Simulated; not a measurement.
# H4C13 slab: levels of theory

Aim: for H4C13 slab, compare levels of theory; the runs are relaxing the atoms and phonons.

Program: an electronic-structure code. Level of theory: DFT PBE+D3(BJ), scalar-relativistic, plane waves, PAW, and further levels as typed in the inputs. These are calculated values, not measurements.

## Step 1: The structure to begin with

Symmetry: P1, No. 1, triclinic system. Conventional cell: a = 4.261 Å, b = 4.261 Å, c = 21.350 Å, α = 90.00°, β = 90.00°, γ = 120.00°. C (site symmetry 1) has 3 C at 1.42 Å as nearest neighbours. Only part of the 17 independent sites is listed.

Coordinates:

```xyz
17
Lattice="3.6900 2.1304 0.0000 -3.6900 2.1304 0.0000 0.0000 0.0000 21.3500" Properties=species:S:1:pos:R:3 pbc="T T T"
C     0.0000    0.0000   12.3500
C     0.0000    1.4203   12.3500
C     0.0000    0.0000    9.0000
C     1.2300    0.7101    9.0000
C    -1.2300    2.1304   12.3500
C    -1.2300    3.5507   12.3500
C    -1.2300    2.1304    9.0000
C     0.0000    2.8406    9.0000
C     1.2300    2.1304   12.3500
C     1.2300    3.5507   12.3500
C     1.2300    2.1304    9.0000
C     2.4600    2.8406    9.0000
C     1.2800    0.7901   15.8300
H     1.2300    0.7101   16.8950
H     2.2624    0.7101   15.4350
H     0.7138    1.6042   15.4350
H     0.7138   -0.1839   15.4350
```

## Step 2: Relaxing the atoms: H4C13 slab, no spin

input.yaml

```yaml
crystal:
  lattice:
    - [3.69, 2.1304224933, 0.0]
    - [-3.69, 2.1304224933, 0.0]
    - [0.0, 0.0, 21.35]
  atoms:
    - { symbol: C, position: [0.0, 0.0, 0.5784543326] }
    - { symbol: C, position: [0.3333333333, 0.3333333333, 0.5784543326] }
    - { symbol: C, position: [0.0, 0.0, 0.4215456674] }
    - { symbol: C, position: [0.3333333333, 0.0, 0.4215456674] }
    - { symbol: C, position: [0.3333333333, 0.6666666667, 0.5784543326] }
    - { symbol: C, position: [0.6666666667, 1.0, 0.5784543326] }
    - { symbol: C, position: [0.3333333333, 0.6666666667, 0.4215456674] }
    - { symbol: C, position: [0.6666666667, 0.6666666667, 0.4215456674] }
    - { symbol: C, position: [0.6666666667, 0.3333333333, 0.5784543326] }
    - { symbol: C, position: [1.0, 0.6666666667, 0.5784543326] }
    - { symbol: C, position: [0.6666666667, 0.3333333333, 0.4215456674] }
    - { symbol: C, position: [1.0, 0.3333333333, 0.4215456674] }
    - { symbol: C, position: [0.3588840196, 0.0120005508, 0.7414519906] }
    - { symbol: H, position: [0.3333333333, 0.0, 0.7913348946] }
    - { symbol: H, position: [0.4732203252, -0.1398869919, 0.7229508197] }
    - { symbol: H, position: [0.4732191386, 0.2797739837, 0.7229508197] }
    - { symbol: H, position: [0.0535593496, -0.1398893652, 0.7229508197] }
scf:
  occupations: { method: gaussian, width: 0.05 }
output:
  forces: true
  write_density: true
  write_potential: true
  elf: true
  volumetric_format: npy
hamiltonian:
  xc: pbe
  dispersion: d3bj
kpoints:
  mp_grid: { grid: [6, 6, 1] }
efield:
  axis: 3
  dipole_correction: true
relax:
  f_tol: 0.004
  max_steps: 50
  constraints: [{ sites: [0, 1, 2, 3, 4, 5, 6, 7, 8, 9, 10, 11] }]
```

Run with:

```console
$ dft run input.yaml --threads 8 --pin off --max-ram 12288MiB --backend cpu --events-out ev --progress --plain --runs-dir out
```

Standard output:

```text
Warning: RAYON_NUM_THREADS=8 ignored (pool sized by the plan → 8); use --threads N
Engine: dft, aarch64-unknown-linux-gnu
Pseudopotentials: kind: paw
Pseudopotential: C, paw, valence charge 4, recommended cutoff 420 eV (normal), C.paw
Pseudopotential: H, paw, valence charge 1, recommended cutoff 420 eV (normal), H.paw
Functional definition: PBE
  parameter kappa = 0.804
  parameter beta = 0.06672455060314922
  exchange = pbe_x(kappa = kappa, mu = beta*pi^2/3)
  correlation = pbe_c(beta = beta)
Crystal: 17 atoms, lattice volume = 335.676 Å³
Basis set: ecut = 420 eV, 6545 PW (Γ), exchange–correlation on 60×60×288 points (8 copies of the dense FFT grid, shifted against one another)
Bands: 45, of which v1, the nominal top of the filled ones, is band 28 counted from 1 (27 counted from 0)
Symmetry: 1 space group operations
Space group: P1 (ITA 1), of the structure as read, at distance tolerance 6.9e-5 Å
k-points: 20 of 36 (time reversal used)
Non-local potential: C, projectors of the file, l = 0: 2, l = 1: 2, l = 2: 1
Non-local potential: H, projectors of the file, l = 0: 2, l = 1: 1
PAW form: soft (Blöchl's): semilocal exchange-correlation on the pseudo side does not see the compensation charge
PAW one-centre angular grid: C, 110 points (default); XC on 64 Gauss nodes
PAW one-centre angular grid: H, 110 points (default); XC on 64 Gauss nodes
Initial density: superposition of atomic densities (neutral atoms: chi_scale 0, normalization atom), corrected by the library's trained network
Initial wavefunctions: pseudopotential atomic-orbital guess
Functional: x = pbe(κ = 0.804, μ = 0.2195149727645171), c = pbe(β = 0.06672455060314922)
SCF iter   1: F=—  HF=-3328.337104 eV  |F-HF|=—  |Δ(HF+E_count)|=         —  Δρ=2.23e-3  dr2=4.00e-2  ethr=1.77e-3  p=0.029 e·Å  D=1.57e-2 V/Å  ΔV_dip=-0.33 eV  dr2_dipole=2.31e-4  V_vac-E_F(+/−)=4.13/4.45 eV  ⟨swp⟩=10.2  Hψ=5141  notcnv=0  defer=102
efield: sawtooth ramp at fractional position 0.0564 (placed from the atoms, in the widest stretch of the axis that holds none; the zero of the levels goes with the place), width 0.1000; the density the first Hamiltonian is built on has a dipole p = 0.029 e·Å; the dipole correction subtracts the counter field D = 1.57e-2 V/Å, which shifts the + side's vacuum level by -0.33 eV against the − side's; the planar-averaged density in the ramp window peaks in size at 1.1e-4 e/Å³
preconditioner: auto → LDOS  [metal: Δε(μ)=0.037 eV  Ē_g=14.830 eV  σ=0.050 eV  W_gap=0.40  n_scr=54 (ndim 8)  ℏωp=15.2 eV  f_vac=0.546  D(μ)=2.14/eV (n_scr^D=6)  β→1.0]
SCF iter   2: F=—  HF=-3328.338935 eV  |F-HF|=—  |Δ(HF+E_count)|=   1.83e-3  Δρ=1.82e-3  dr2=1.77e-2  ethr=7.15e-5  p=-0.013 e·Å  D=-7.11e-3 V/Å  ΔV_dip=0.15 eV  dr2_dipole=5.27e-7  V_vac-E_F(+/−)=4.38/4.23 eV  ⟨swp⟩=3.4  Hψ=1713  notcnv=0  defer=209
SCF iter   3: F=—  HF=-3328.334863 eV  |F-HF|=—  |Δ(HF+E_count)|=   4.07e-3  Δρ=8.75e-4  dr2=3.62e-3  ethr=3.16e-5  p=0.005 e·Å  D=2.69e-3 V/Å  ΔV_dip=-0.06 eV  dr2_dipole=4.03e-5  V_vac-E_F(+/−)=4.21/4.27 eV  ⟨swp⟩=2.7  Hψ=1347  notcnv=0  defer=205
SCF iter   4: F=—  HF=-3328.334068 eV  |F-HF|=—  |Δ(HF+E_count)|=   7.95e-4  Δρ=1.75e-4  dr2=1.93e-4  ethr=6.46e-6  p=0.004 e·Å  D=2.07e-3 V/Å  ΔV_dip=-0.04 eV  dr2_dipole=1.13e-6  V_vac-E_F(+/−)=4.22/4.26 eV  ⟨swp⟩=2.0  Hψ=1376  notcnv=0  defer=209
SCF iter   5: F=—  HF=-3328.333773 eV  |F-HF|=—  |Δ(HF+E_count)|=   2.95e-4  Δρ=4.15e-5  dr2=7.05e-6  ethr=3.45e-7  p=0.002 e·Å  D=1.21e-3 V/Å  ΔV_dip=-0.03 eV  dr2_dipole=1.03e-6  V_vac-E_F(+/−)=4.23/4.26 eV  ⟨swp⟩=2.0  Hψ=1136  notcnv=0  defer=209
SCF iter   6: F=-3328.333781 eV  HF=-3328.333780 eV  |F-HF|=1.46e-6  |Δ(HF+E_count)|=   6.57e-6  Δρ=1.07e-5  dr2=2.98e-7  ethr=7.14e-10  p=0.003 e·Å  D=1.41e-3 V/Å  ΔV_dip=-0.03 eV  dr2_dipole=4.74e-9  V_vac-E_F(+/−)=4.23/4.26 eV  ⟨swp⟩=8.4  Hψ=5870  notcnv=0
SCF 1 converged in 6 iterations: F = -3328.333781 eV  dr2 = 2.98e-7
relax step   1: F+E_penalty+E_count = -3328.33378122 eV  Δ(F+E_penalty+E_count) = +0.000e0 eV  max|allowed force component| = 3.113e0 eV/Å  Δτ_max = 0.0000 Å  (6 SCF iters, dr2 threshold 4.00e-7 eV, accepted)
[... from here on, the SCF cycles and remarks between the steps are left out ...]
relax step   2: F+E_penalty+E_count = -3328.51429659 eV  Δ(F+E_penalty+E_count) = -1.805e-1 eV  max|allowed force component| = 1.283e0 eV/Å  Δτ_max = 0.0438 Å  (4 SCF iters, dr2 threshold 1.00e-4 eV, accepted)
relax step   3: F+E_penalty+E_count = -3328.54293595 eV  Δ(F+E_penalty+E_count) = -2.864e-2 eV  max|allowed force component| = 2.606e-2 eV/Å  Δτ_max = 0.0403 Å  (4 SCF iters, dr2 threshold 1.00e-4 eV, accepted)
relax step   4: F+E_penalty+E_count = -3328.54294245 eV  Δ(F+E_penalty+E_count) = -6.502e-6 eV  max|allowed force component| = 2.657e-2 eV/Å  Δτ_max = 0.0000 Å  (5 SCF iters, accepted)
relax step   5: F+E_penalty+E_count = -3328.54304756 eV  Δ(F+E_penalty+E_count) = -1.051e-4 eV  max|allowed force component| = 1.079e-2 eV/Å  Δτ_max = 0.0116 Å  (6 SCF iters, accepted)
relax step   6: F+E_penalty+E_count = -3328.54309109 eV  Δ(F+E_penalty+E_count) = -4.353e-5 eV  max|allowed force component| = 1.462e-1 eV/Å  Δτ_max = 0.1004 Å  (7 SCF iters, accepted)
relax step   7: F+E_penalty+E_count = -3328.54443635 eV  Δ(F+E_penalty+E_count) = -1.345e-3 eV  max|allowed force component| = 1.277e-1 eV/Å  Δτ_max = 0.0515 Å  (4 SCF iters, dr2 threshold 3.53e-6 eV, accepted)
relax step   8: F+E_penalty+E_count = -3328.53479019 eV  Δ(F+E_penalty+E_count) = +9.646e-3 eV  max|allowed force component| = 5.912e-1 eV/Å  Δτ_max = 0.1952 Å  (6 SCF iters, dr2 threshold 1.24e-5 eV, rejected (line search))
relax step   9: F+E_penalty+E_count = -3328.54859064 eV  Δ(F+E_penalty+E_count) = -4.154e-3 eV  max|allowed force component| = 1.517e-2 eV/Å  Δτ_max = 0.0976 Å  (7 SCF iters, accepted)
relax step  10: F+E_penalty+E_count = -3328.55071457 eV  Δ(F+E_penalty+E_count) = -2.124e-3 eV  max|allowed force component| = 1.676e-1 eV/Å  Δτ_max = 0.0975 Å  (7 SCF iters, accepted)
relax step  11: F+E_penalty+E_count = -3328.55107834 eV  Δ(F+E_penalty+E_count) = -3.638e-4 eV  max|allowed force component| = 2.924e-1 eV/Å  Δτ_max = 0.1287 Å  (6 SCF iters, dr2 threshold 1.76e-6 eV, accepted)
relax step  12: F+E_penalty+E_count = -3328.55585944 eV  Δ(F+E_penalty+E_count) = -4.781e-3 eV  max|allowed force component| = 5.528e-3 eV/Å  Δτ_max = 0.0234 Å  (5 SCF iters, dr2 threshold 8.55e-5 eV, accepted)
relax step  13: F+E_penalty+E_count = -3328.55585949 eV  Δ(F+E_penalty+E_count) = -4.790e-8 eV  max|allowed force component| = 5.475e-3 eV/Å  Δτ_max = 0.0000 Å  (3 SCF iters, accepted)
relax step  14: F+E_penalty+E_count = -3328.55611274 eV  Δ(F+E_penalty+E_count) = -2.533e-4 eV  max|allowed force component| = 4.769e-3 eV/Å  Δτ_max = 0.0241 Å  (6 SCF iters, accepted)
relax step  15: F+E_penalty+E_count = -3328.55624537 eV  Δ(F+E_penalty+E_count) = -1.326e-4 eV  max|allowed force component| = 3.222e-2 eV/Å  Δτ_max = 0.0482 Å  (7 SCF iters, accepted)
relax step  16: F+E_penalty+E_count = -3328.55629725 eV  Δ(F+E_penalty+E_count) = -5.189e-5 eV  max|allowed force component| = 3.717e-3 eV/Å  Δτ_max = 0.0059 Å  (5 SCF iters, dr2 threshold 7.88e-7 eV, accepted)
relax step  17: F+E_penalty+E_count = -3328.55629726 eV  Δ(F+E_penalty+E_count) = -8.576e-9 eV  max|allowed force component| = 3.551e-3 eV/Å  Δτ_max = 0.0000 Å  (3 SCF iters, accepted)
NSCF: frozen V_eff on 20 k-points
the band table was solved once a step of the walk had ended and its energy, with any forces and stress, was formed, with the checks that follow a solve (6443 applications of the Hamiltonian). They found nothing against the state; the energy, forces and stress were not computed again (output.eigenvalues in the input reference)
WARN: The output density's exchange-correlation potential varies sharply where the density is thin. Do not read a vacuum level from v_tot or v_xc, or from such a field of the output density. On a cell that repeats whose density bears no net charge and no dipole along the vacuum's axis use v_es (v_loc + v_h of the components); under efield.dipole_correction with no amplitude use v_es + v_field, which holds any external_charges[].barrier, or the levels of the report's work_function block, which leave it out; under a non-zero efield.amplitude the vacuum is tilted and has no level; on a cell that repeats and bears such a dipole with no correction it is tilted too, and efield.dipole_correction with no amplitude gives each side of its ramp a level where efield: is served; in a cell that repeats whose density bears a net charge (total_charge, or a fill off its count) it is curved and has none; of a slab under crystal.periodic whose density bears no net charge use v_es, which has a level on each side, short of where the two are joined; of another it falls or rises all the way out and has none; of a slab beside external_charges read slab_vacuum_level instead, which it has where they leave it neutral. The grid or the basis barely resolves most such structure, and the values can differ between equally converged runs; as a rule a tighter scf.convergence.dr2_threshold does not remove it. Where the density itself ripples (under the LDA too) a higher basis.ecutwfc lessens it. The files hold the spikes' plane waves up to the density's cutoff. Files: v_tot_of_output_density and the like, and their columns of v_z.tsv (output.write_potential); v_xc_of_output_density and the like, and their columns of v_comp_z.tsv (output.write_potential_components). Measured: with its Gaussian average of σ = 0.25 Å subtracted twice, the exchange-correlation potential is over 0.1 eV at 305 of the grid points where the equally averaged density (valence and model cores) is under 1e-3 e/Å³, and 0.480 eV at the most among them, at an averaged density of 1.0e-3 e/Å³. The input density's (outcome.potential() and, of a run that writes arrays, v_tot and v_xc) is over 0.1 eV, so measured, at 300 points of its own thin density, 0.481 eV at the most. See output.write_potential in the manual, Limitations
SCF converged after 3 iterations
Free energy (F): -3328.556297 eV
Harris-Foulkes:  -3328.556297 eV  (|F-HF|=1.98e-9)
Internal energy: -3328.553163 eV  (E = F + TS)
E sigma→0 (E₀):  -3328.554730 eV
Entropy (-TS):   -0.003134 eV (-0.184 meV/atom)
Fermi energy:    -0.231513 eV
Dipole field:    D = 0.000611 V/Å  (p = 0.001133 e·Å, saw-weighted, corrected)
Work function:   Φ+ = 4.2451 eV   Φ− = 4.2582 eV
Levels:          The Fermi level and band energies are counted from a zero that moves with the ramp; work functions are not
--- Per-component energies (eV) ---
  E_band       = -509.093348
  E_kinetic    = 1239.647116
  E_local      = -26725.978932  (includes V_loc(G=0)·N_el)
  E_nonlocal   = 362.173913
  E_hartree    = 12763.310970
  E_xc         = -660.770014
  E_vxc        = -819.845894  (∫ρ·V_xc dr)
  E_paw        = -1294.147068  (= ΣΔE_a)
  E_vpaw       = -91.758350  (= ΣTr[D̂ρ^β])
  E_aug_tail   = -0.005387  (compensation charges beyond the density's cutoff)
  E_efield     = 0.000000  (sawtooth field / dipole correction)
  E_vefield    = 0.052551  (∫n·V_field dr)
  E_ewald      = 10988.889470
  E_disp       = -1.673231  (pairwise vdW)
  E_smearing   = -0.003134  (= −TS)
  E_closure    = 0.000000  (closes the sum)
  Σ components = -3328.556297   (vs F -3328.556297, Δ=0.00e0)
--- Forces (eV/Å), atoms counted from 1 ---
  atom   1  C     -0.00868657    -0.00521718    -0.01636972
  atom   2  C     -0.00836342     0.00551539     0.01592539
  atom   3  C      0.00003005     0.00001772     0.01635854
  atom   4  C      0.00002364     0.00003240    -0.01643882
  atom   5  C      0.00844609    -0.00528594    -0.01602741
  atom   6  C      0.00793320     0.00491413     0.01570674
  atom   7  C     -0.00003306     0.00001616     0.01637525
  atom   8  C      0.00002023    -0.00004205    -0.01628691
  atom   9  C     -0.00018633     0.00976888    -0.01587104
  atom  10  C      0.00029904    -0.01052190     0.01643659
  atom  11  C     -0.00000239    -0.00003430     0.01639154
  atom  12  C     -0.00004391     0.00000096    -0.01628695
  atom  13  C     -0.00010072     0.00042606    -0.00288980
  atom  14  H      0.00021645     0.00007923     0.00018435
  atom  15  H     -0.00293366     0.00181746     0.00098418
  atom  16  H      0.00018487    -0.00355101     0.00092507
  atom  17  H      0.00319238     0.00205768     0.00088824
  max |Σ_I F_I| component: 6.29e-6 eV/Å
--- Band table (eV; the first three rows and the last of 20) ---
  k-point 0: bands = ["-19.8712", "-19.7194", "-13.1427", "-12.8885", "-12.8883", "-12.8400", "-12.8400", "-12.8356", "-12.8354", "-12.7926", "-12.7924", "-10.8352", "-10.8352", "-10.8312", "-10.8299", "-8.3704", "-7.4020", "-5.4791", "-5.0343", "-5.0311", "-3.2591", "-3.2590", "-3.2487", "-3.2487", "-0.5606", "-0.5598", "-0.2322", "-0.2317", "-0.2311", "-0.2310", "0.1158", "0.1167", "2.9650", "3.3788", "4.0498", "4.9161", "5.3710", "6.4291", "7.3705", "7.9779", "8.0398", "8.1498", "8.1498", "8.1754", "8.1754"]
[... 3 lines left out ...]
--- Relaxed structure (17 steps of the walk, 16 accepted, 0 SCFs on fresh bases) ---
  F+E_penalty+E_count = -3328.55629726 eV   max|allowed force component| = 3.551e-3 eV/Å
  atoms:
    - { symbol: C, position: [0.0, 0.0, 0.5784543326] }
    - { symbol: C, position: [0.33333333330000003, 0.33333333330000003, 0.5784543326] }
    - { symbol: C, position: [0.0, 0.0, 0.4215456674] }
    - { symbol: C, position: [0.33333333330000003, 0.0, 0.4215456674] }
    - { symbol: C, position: [0.33333333330000003, 0.6666666667, 0.5784543326] }
    - { symbol: C, position: [0.6666666667, 1.0, 0.5784543326] }
    - { symbol: C, position: [0.33333333330000003, 0.6666666667, 0.4215456674] }
    - { symbol: C, position: [0.6666666667, 0.6666666667, 0.4215456674] }
    - { symbol: C, position: [0.6666666667, 0.33333333330000003, 0.5784543326] }
    - { symbol: C, position: [1.0, 0.6666666667, 0.5784543326] }
    - { symbol: C, position: [0.6666666667, 0.33333333330000003, 0.4215456674] }
    - { symbol: C, position: [1.0000000000000002, 0.3333333333, 0.4215456674] }
    - { symbol: C, position: [0.34312472595972116, 0.005040411418086532, 0.7414294599164983] }
    - { symbol: H, position: [0.33443785691731204, 0.0010048964520475434, 0.7926951631176223] }
    - { symbol: H, position: [0.3463245667422446, -0.2357950644403441, 0.7243833993609791] }
    - { symbol: H, position: [0.5880890408295132, 0.24883752871018677, 0.7255165257211793] }
    - { symbol: H, position: [0.10361826342060079, 0.006109766124214329, 0.7230773607361843] }
```

Run time: 36 s. Hardware: 8 threads of Arm Neoverse V1, shared host; peak memory 1 GiB.

Step by step:

| step | energy from step 1 (eV/cell) | largest force component (eV/Å) |
| --- | --- | --- |
| 1 | 0.0000 | 3.1130 |
| 2 | -0.1805 | 1.2829 |
| 3 | -0.2092 | 0.0261 |
| 4 | -0.2092 | 0.0266 |
| 5 | -0.2093 | 0.0108 |
| 6 | -0.2093 | 0.1462 |
| 7 | -0.2107 | 0.1277 |
| 8 | -0.2010 | 0.5912 |
| 9 | -0.2148 | 0.0152 |
| 10 | -0.2169 | 0.1676 |
| 11 | -0.2173 | 0.2924 |
| 12 | -0.2221 | 0.0055 |
| 13 | -0.2221 | 0.0055 |
| 14 | -0.2223 | 0.0048 |
| 15 | -0.2225 | 0.0322 |
| 16 | -0.2225 | 0.0037 |
| 17 | -0.2225 | 0.0036 |

Step 1 is the start. Step 8 was tried and not accepted.

A dipole layer in the vacuum cancels the field that periodic copies would set up if the slab's two faces differ.

Atoms 1, 2, 3, 4, 5, 6, 7, 8, 9, 10, 11, 12 (counted from 1; the input counts from 0) are held at their places.

Density in a lattice plane of the grid's cell (edges 4.26 and 21.35 Å, at 0.000 of the third edge), which holds C and H.

Ten even steps from ' ' (0.00 e/Å³) to '@' (1.87 e/Å³):
```
            
            
            
    ##      
  ++@@--    
  ::::..    
            
**::  ::**++
==::  ::==--
            
==--==::  ::
**++**::  ::
            
            
            
            
            
            
            
            
```
Columns run along the first of these edges and rows up along the second, over one cell in 6 and 20 even steps from the bottom left corner. Atoms in the plane (fractional): C at (0.00, 0.58), C at (0.00, 0.42), C at (0.33, 0.42), C at (0.67, 0.58), C at (0.34, 0.74), H at (0.33, 0.79), H at (0.10, 0.72).

ELF in the same plane.

Ten even steps from '0' (0.00) to '9' (1.00):
```
000000
000000
089700
099910
981510
994410
000011
440448
540458
000000
585404
484404
212000
000000
000000
000000
000000
000000
000000
000000
```
Columns run along the first of these edges and rows up along the second, over one cell in 6 and 20 even steps from the bottom left corner. Atoms in the plane (fractional): C at (0.00, 0.58), C at (0.00, 0.42), C at (0.33, 0.42), C at (0.67, 0.58), C at (0.34, 0.74), H at (0.33, 0.79), H at (0.10, 0.72).

Both are smooth fields of the valence electrons: close to the nuclei they are not physical.

The highest ELF values outside the cores: 1.00 at H; 0.94 on the C–C line, 0.7 Å from C.

## Step 3: Phonons

It takes the final geometry of step 2.

input.yaml

```yaml
crystal:
  lattice:
    - [3.69, 2.1304224933, 0.0]
    - [-3.69, 2.1304224933, 0.0]
    - [0.0, 0.0, 21.35]
  atoms:
    - { symbol: C, position: [0.0, 0.0, 0.5784543326] }
    - { symbol: C, position: [0.3333333333, 0.3333333333, 0.5784543326] }
    - { symbol: C, position: [0.0, 0.0, 0.4215456674] }
    - { symbol: C, position: [0.3333333333, 0.0, 0.4215456674] }
    - { symbol: C, position: [0.3333333333, 0.6666666667, 0.5784543326] }
    - { symbol: C, position: [0.6666666667, 1.0, 0.5784543326] }
    - { symbol: C, position: [0.3333333333, 0.6666666667, 0.4215456674] }
    - { symbol: C, position: [0.6666666667, 0.6666666667, 0.4215456674] }
    - { symbol: C, position: [0.6666666667, 0.3333333333, 0.5784543326] }
    - { symbol: C, position: [1.0, 0.6666666667, 0.5784543326] }
    - { symbol: C, position: [0.6666666667, 0.3333333333, 0.4215456674] }
    - { symbol: C, position: [1.0, 0.3333333333, 0.4215456674] }
    - { symbol: C, position: [0.343124726, 0.0050404114, 0.7414294599] }
    - { symbol: H, position: [0.3344378569, 0.0010048965, 0.7926951631] }
    - { symbol: H, position: [0.3463245667, -0.2357950644, 0.7243833994] }
    - { symbol: H, position: [0.5880890408, 0.2488375287, 0.7255165257] }
    - { symbol: H, position: [0.1036182634, 0.0061097661, 0.7230773607] }
scf:
  occupations: { method: gaussian, width: 0.05 }
output: {}
hamiltonian:
  xc: pbe
  dispersion: d3bj
kpoints:
  mp_grid: { grid: [6, 6, 1] }
efield:
  axis: 3
  dipole_correction: true
phonons:
  method: fd
  supercell: [1, 1, 1]
  amplitude: 0.015
  rigid_motions: translations
  displaced_sites: [12, 13, 14, 15, 16]
```

Run with:

```console
$ dft run input.yaml --threads 8 --pin off --max-ram 12288MiB --backend cpu --events-out ev --progress --plain --runs-dir out
```

Standard output, cut to the lines that bear on the results:

```text
Warning: RAYON_NUM_THREADS=8 ignored (pool sized by the plan → 8); use --threads N
[...]
Pseudopotentials: kind: paw
Pseudopotential: C, paw, valence charge 4, recommended cutoff 420 eV (normal), C.paw
Pseudopotential: H, paw, valence charge 1, recommended cutoff 420 eV (normal), H.paw
Functional definition: PBE
[...]
Crystal: 17 atoms, lattice volume = 335.676 Å³
[...]
  unstable modes among the named sites: 2
  frequencies as built, with no sum rule (cm⁻¹): -22.16 -18.68 50.31 51.90 81.65 137.93 1281.41 1281.63 1295.83 1501.63 1502.72 2973.38 3087.35 3087.76 3091.44
  zero-point energy: 1.204115 eV/cell   skipped modes (ω ≤ 0): 2, of them read as no rigid motion or as one in doubt: 2 (2.000e0 modes/cell left out, lowest -22.27 cm⁻¹)
  not written: the harmonic force-constant file, the file of eigenvectors (these modes' are written with the force constants), the density of states and the dispersion, which are of every site
```

It took 2.4 min on 8 threads of Arm Neoverse V1, shared host; peak memory 1 GiB.

(Part 1 of 3 ends here.)
